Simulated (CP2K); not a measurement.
# C2H7Ga (SMILES [CH3][GaH][CH3]): BLYP-D3(BJ)/DZVP-MOLOPT-SR-GTH (core potential), part 2 of 2

CP2K 2026.2. Earlier steps stand in the parts before.

## (3) The distorted shape at the same level

The input, mol.inp:

```
&GLOBAL
    PROJECT_NAME mol
    RUN_TYPE ENERGY
    PRINT_LEVEL MEDIUM
&END GLOBAL

&FORCE_EVAL
    METHOD QS
    &DFT
        BASIS_SET_FILE_NAME BASIS_MOLOPT
        POTENTIAL_FILE_NAME GTH_POTENTIALS
        CHARGE 0
        MULTIPLICITY 1
        &QS
            METHOD GPW
            EPS_DEFAULT 1.0E-10
        &END QS
        &MGRID
            CUTOFF 400
            REL_CUTOFF 50
            NGRIDS 4
        &END MGRID
        &POISSON
            PERIODIC NONE
            POISSON_SOLVER MULTIPOLE
        &END POISSON
        &SCF
            SCF_GUESS ATOMIC
            EPS_SCF 1.0E-06
            MAX_SCF 150
            ADDED_MOS 3
            &DIAGONALIZATION
                ALGORITHM STANDARD
            &END DIAGONALIZATION
            &MIXING
                METHOD PULAY_MIXING
                ALPHA 0.2
                NBUFFER 4
            &END MIXING
        &END SCF
        &XC
            &XC_FUNCTIONAL BLYP
            &END XC_FUNCTIONAL
            &VDW_POTENTIAL
                POTENTIAL_TYPE PAIR_POTENTIAL
                &PAIR_POTENTIAL
                    TYPE DFTD3(BJ)
                    PARAMETER_FILE_NAME dftd3.dat
                    REFERENCE_FUNCTIONAL BLYP
                    R_CUTOFF 15
                &END PAIR_POTENTIAL
            &END VDW_POTENTIAL
        &END XC
        &PRINT
            &MOMENTS
                PERIODIC F
                REFERENCE COM
                MAX_MOMENT 1
            &END MOMENTS
            &MO ON
                ENERGIES T
                OCCUPATION_NUMBERS T
                NDIGITS 6
                &EACH
                    QS_SCF 0
                &END EACH
                ADD_LAST NUMERIC
            &END MO
            &HIRSHFELD OFF
            &END HIRSHFELD
        &END PRINT
    &END DFT
    &SUBSYS
        &CELL
            ABC [angstrom] 10.8 11.1 10.9
            PERIODIC NONE
        &END CELL
        &COORD
            C      4.222379     6.570050     4.755258
            Ga     5.934779     5.693350     5.185758
            C      5.967279     4.105750     6.353958
            H      3.516921     5.777141     3.500642
            H      4.350379     7.611050     4.455558
            H      3.526079     6.522450     5.595658
            H      7.283079     6.263750     4.594458
            H      5.973479     4.433250     7.399358
            H      6.855079     3.491350     6.197558
            H      5.076179     3.488950     6.217158
        &END COORD
        &KIND C
            BASIS_SET DZVP-MOLOPT-SR-GTH-q4
            POTENTIAL GTH-BLYP-q4
        &END KIND
        &KIND Ga
            BASIS_SET DZVP-MOLOPT-SR-GTH-q13
            POTENTIAL GTH-BLYP-q13
        &END KIND
        &KIND H
            BASIS_SET DZVP-MOLOPT-SR-GTH-q1
            POTENTIAL GTH-BLYP-q1
        &END KIND
    &END SUBSYS
&END FORCE_EVAL
```

Command:

```console
OMP_NUM_THREADS=1 cp2k.psmp -i mol.inp > mol.out 2>&1
```

Output:

```text
CP2K| version string:                                       CP2K version 2026.2
 CP2K| Input file name                                                   mol.inp

 GLOBAL| Basis set file name                                        BASIS_MOLOPT
 GLOBAL| Potential file name                                      GTH_POTENTIALS
 GLOBAL| Coordinate file name                                      __STD_INPUT__
 GLOBAL| Method name                                                        CP2K
 GLOBAL| Project name                                                        mol
 GLOBAL| Run type                                                         ENERGY
 GLOBAL| FFT library                                                       FFTW3
 GLOBAL| Diagonalization library                                       ScaLAPACK
 GLOBAL| Global print level                                               MEDIUM
 GLOBAL| Total number of message passing processes                             1
 GLOBAL| Number of threads for this process                                    1
 GLOBAL| CPU model name                                                  UNKNOWN

 CELL| Volume [angstrom^3]:                                          1306.692000
 CELL| Vector a [angstrom]:      10.800     0.000     0.000   |a| =    10.800000
 CELL| Vector b [angstrom]:       0.000    11.100     0.000   |b| =    11.100000
 CELL| Vector c [angstrom]:       0.000     0.000    10.900   |c| =    10.900000
 CELL| Angle (b,c), alpha [degree]:                                    90.000000
 CELL| Angle (a,c), beta  [degree]:                                    90.000000
 CELL| Angle (a,b), gamma [degree]:                                    90.000000
 CELL| Numerically orthorhombic:                                             YES
 CELL| Periodicity                                                          NONE

 GENERATE|  Preliminary Number of Bonds generated:                             0
 GENERATE|  Achieved consistency in connectivity generation.

 PW_GRID| Information for grid number                                          1
 PW_GRID| Cutoff [a.u.]                                                     25.8
 PW_GRID| spherical cutoff:                                                   NO
 PW_GRID|   Bounds   1              0      49                Points:          50
 PW_GRID|   Bounds   2              0      49                Points:          50
 PW_GRID|   Bounds   3              0      49                Points:          50
 PW_GRID| Volume element (a.u.^3)  0.7054E-01     Volume (a.u.^3)      8817.9948
 PW_GRID| Grid span                                                    HALFSPACE

 DFT| Spin restricted Kohn-Sham (RKS) calculation                            RKS
 DFT| Multiplicity                                                             1
 DFT| Number of spin states                                                    1
 DFT| Charge                                                                   0
 DFT| Self-interaction correction (SIC)                                       NO
 DFT| Cutoffs: density                                              1.000000E-10
 DFT|          gradient                                             1.000000E-10
 DFT|          tau                                                  1.000000E-10
 DFT|          cutoff_smoothing_range                               0.000000E+00
 DFT| XC density smoothing                                                  NONE
 DFT| XC derivatives                                                          PW

 FUNCTIONAL| BECKE88:
 FUNCTIONAL| LYP:

 vdW POTENTIAL|                                                   Pair Potential
 vdW POTENTIAL|          DFT-D3 (Version 3.1)
 vdW POTENTIAL|          Potential Form: S. Grimme et al, JCP 132: 154104 (2010)
 vdW POTENTIAL|          BJ Damping: S. Grimme et al, JCC 32: 1456 (2011)
 vdW POTENTIAL|          Cutoff Radius [Bohr]:                             28.35
 vdW POTENTIAL|          s6 Scaling Factor:                               1.0000
 vdW POTENTIAL|          a1 Damping Factor:                               0.4298
 vdW POTENTIAL|          s8 Scaling Factor:                               2.6996
 vdW POTENTIAL|          a2 Damping Factor:                               4.2359
 vdW POTENTIAL|          Cutoff for CN calculation:                   0.1000E-05

 QS| Method:                                                                 GPW
 QS| Density plane wave grid type                        NON-SPHERICAL FULLSPACE
 QS| Number of grid levels:                                                    4
 QS| Density cutoff [a.u.]:                                                200.0
 QS| Multi grid cutoff [a.u.]: 1) grid level                               200.0
 QS|                           2) grid level                                66.7
 QS|                           3) grid level                                22.2
 QS|                           4) grid level                                 7.4
 QS| Grid level progression factor:                                          3.0
 QS| Relative density cutoff [a.u.]:                                        25.0
 QS| Interaction thresholds: eps_pgf_orb:                                1.0E-05
 QS|                         eps_filter_matrix:                          0.0E+00
 QS|                         eps_core_charge:                            1.0E-12
 QS|                         eps_rho_gspace:                             1.0E-10
 QS|                         eps_rho_rspace:                             1.0E-10
 QS|                         eps_gvg_rspace:                             1.0E-05
[... 143 lines left out ...]
  Decoupling Energy:                                               0.0000238069
[... 3 lines left out ...]
  Decoupling Energy:                                               0.0000047134
[... 3 lines left out ...]
  Decoupling Energy:                                               0.0000047999
[... 3 lines left out ...]
  Decoupling Energy:                                               0.0000040742
[... 3 lines left out ...]
  Decoupling Energy:                                               0.0000036487
[... 3 lines left out ...]
  Decoupling Energy:                                               0.0000035290
[... 3 lines left out ...]
  Decoupling Energy:                                               0.0000034967
[... 3 lines left out ...]
  Decoupling Energy:                                               0.0000034908
[... 3 lines left out ...]
  Decoupling Energy:                                               0.0000034571
[... 3 lines left out ...]
  Decoupling Energy:                                               0.0000034489
[... 3 lines left out ...]
  Decoupling Energy:                                               0.0000034418
[... 3 lines left out ...]
  Decoupling Energy:                                               0.0000034228
[... 3 lines left out ...]
  Decoupling Energy:                                               0.0000034349
[... 3 lines left out ...]
  Decoupling Energy:                                               0.0000034422
[... 3 lines left out ...]
  Decoupling Energy:                                               0.0000034421
[... 3 lines left out ...]
  Decoupling Energy:                                               0.0000034431
[... 3 lines left out ...]
  Decoupling Energy:                                               0.0000034468
[... 3 lines left out ...]
  Decoupling Energy:                                               0.0000034360
[... 3 lines left out ...]
  Decoupling Energy:                                               0.0000034295
[... 3 lines left out ...]
  Decoupling Energy:                                               0.0000034410
[... 3 lines left out ...]
  Decoupling Energy:                                               0.0000034382
[... 3 lines left out ...]
  Decoupling Energy:                                               0.0000034382
[... 3 lines left out ...]
  Decoupling Energy:                                               0.0000034338
[... 3 lines left out ...]
  Decoupling Energy:                                               0.0000034493
[... 3 lines left out ...]
  Decoupling Energy:                                               0.0000034401
[... 3 lines left out ...]
  Decoupling Energy:                                               0.0000034395
[... 2 lines left out ...]
  *** SCF run converged in    51 steps ***

  Electronic density on regular grids:        -27.9999999994        0.0000000006
  Core density on regular grids:               27.9999999978       -0.0000000022
  Total charge density on r-space grids:       -0.0000000017
  Total charge density g-space grids:          -0.0000000017

  Overlap energy of the core charge distribution:               0.00000151751335
  Self energy of the core charge distribution:               -133.86921380671433
  Core Hamiltonian energy:                                     40.99815001719704
  Hartree energy:                                              19.07723790850432
  Exchange-correlation energy:                                -15.98033339277327
  Dispersion energy:                                           -0.01271606123198

  Total energy:                                               -89.78687381750488

 MO| EIGENVALUES AND OCCUPATION NUMBERS
 MO|
 MO|  Index      Eigenvalue [a.u.]        Eigenvalue [eV]             Occupation
 MO|      1              -0.681924             -18.556108               2.000000
 MO|      2              -0.676291             -18.402821               2.000000
 MO|      3              -0.675469             -18.380437               2.000000
[... 13 lines of this table left out ...]
 MO|     17               0.046353               1.261342               0.000000
 MO| Sum:                                                              28.000000
 MO| E(Fermi):           -0.226216 a.u.         -6.155639 eV
 MO| Band gap:            0.163485 a.u.          4.448665 eV

 !-----------------------------------------------------------------------------!
                     Mulliken Population Analysis

 #  Atom  Element  Kind  Atomic population                           Net charge
       1     C        1          4.325233                             -0.325233
       2     Ga       2         12.846272                              0.153728
       3     C        1          4.325886                             -0.325886
[... 6 lines of this table left out ...]
      10     H        3          0.942732                              0.057268
 # Total charge                             28.000000                  0.000000

 !-----------------------------------------------------------------------------!

 ELECTRIC/MAGNETIC MOMENTS
  Reference Point [Bohr]             10.74307966     10.55599095      9.99713805
  Charges
    Electronic=    -28.00000000    Core=    28.00000000    Total=     0.00000000
  Dipoles are based on the traditional operator.
  Dipole moment [Debye]
    X= -0.5311589E+00 Y= -0.1196834E+00 Z=  0.2727575E+00  Total=      0.6089750

 ENERGY| Total FORCE_EVAL ( QS ) energy [hartree]            -89.786873817504883

 MEMORY| Estimated peak process memory [MiB]                                1384

 -------------------------------------------------------------------------------
 ----                             MULTIGRID INFO                            ----
 -------------------------------------------------------------------------------
 count for grid        1:          15767          cutoff [a.u.]          200.00
 count for grid        2:           6475          cutoff [a.u.]           66.67
 count for grid        3:           5084          cutoff [a.u.]           22.22
 count for grid        4:           1055          cutoff [a.u.]            7.41
 total gridlevel count  :          28381

 -------------------------------------------------------------------------------
 -                                                                             -
 -                                T I M I N G                                  -
 -                                                                             -
 -------------------------------------------------------------------------------
 SUBROUTINE                       CALLS  ASD         SELF TIME        TOTAL TIME
                                MAXIMUM       AVERAGE  MAXIMUM  AVERAGE  MAXIMUM
 CP2K                                 1  1.0    0.175    0.175   78.250   78.250
 qs_energies                          1  2.0    0.000    0.000   77.488   77.488
 scf_env_do_scf                       1  3.0    0.000    0.000   76.854   76.854
 scf_env_do_scf_inner_loop           51  4.0    0.004    0.004   76.854   76.854
 qs_ks_update_qs_env                 51  5.0    0.000    0.000   57.804   57.804
 rebuild_ks_matrix                   51  6.0    0.000    0.000   57.801   57.801
 qs_ks_build_kohn_sham_matrix        51  7.0    0.006    0.006   57.801   57.801
 fft_wrap_pw1pw2                    923 10.1    0.016    0.016   54.366   54.366
 fft_wrap_pw1pw2_200                614 11.4    6.142    6.142   53.084   53.084
 qs_vxc_create                       51  8.0    0.001    0.001   41.678   41.678
 xc_vxc_pw_create                    51  9.0    0.602    0.602   41.677   41.677
 xc_pw_derive                       306 11.0    0.003    0.003   29.806   29.806
 fft3d_s                            924 12.1   27.999   27.999   28.005   28.005
 xc_pw_divergence                    51 10.0    0.002    0.002   22.147   22.147
 xc_rho_set_and_dset_create          51 10.0    1.697    1.697   18.680   18.680
 -------------------------------------------------------------------------------

 -------------------------------------------------------------------------------
```

Run time: 79 s. Hardware: 1 thread of Arm Neoverse V2, shared host; peak memory 1.4 GiB.

## (4) Results

The summary covers parts 1 to 2.

Level: BLYP-D3(BJ)/DZVP-MOLOPT-SR-GTH (core potential).

```
                                                         quantity          value
                                        first shape: total energy   -89.86062 Eh
                                       first shape: dipole moment         0.58 D
                                         first shape: HOMO energy       -6.18 eV
                                         first shape: LUMO energy       -1.65 eV
                                       first shape: HOMO–LUMO gap        4.53 eV
                                   first shape: dispersion energy  -30.41 kJ/mol
                                    distorted shape: total energy   -89.78687 Eh
                                   distorted shape: dipole moment         0.61 D
                                     distorted shape: HOMO energy       -6.16 eV
                                     distorted shape: LUMO energy       -1.71 eV
                                   distorted shape: HOMO–LUMO gap        4.45 eV
                               distorted shape: dispersion energy  -33.39 kJ/mol
energy change with the C1–H4 bond stretched from 1.096 to 1.643 Å       2.007 eV
```

In words: With the C1–H4 bond stretched from 1.096 to 1.643 Å the energy rises by 2.01 eV (194 kJ/mol). The first shape isn't relaxed at this level, so the change isn't measured from a minimum.
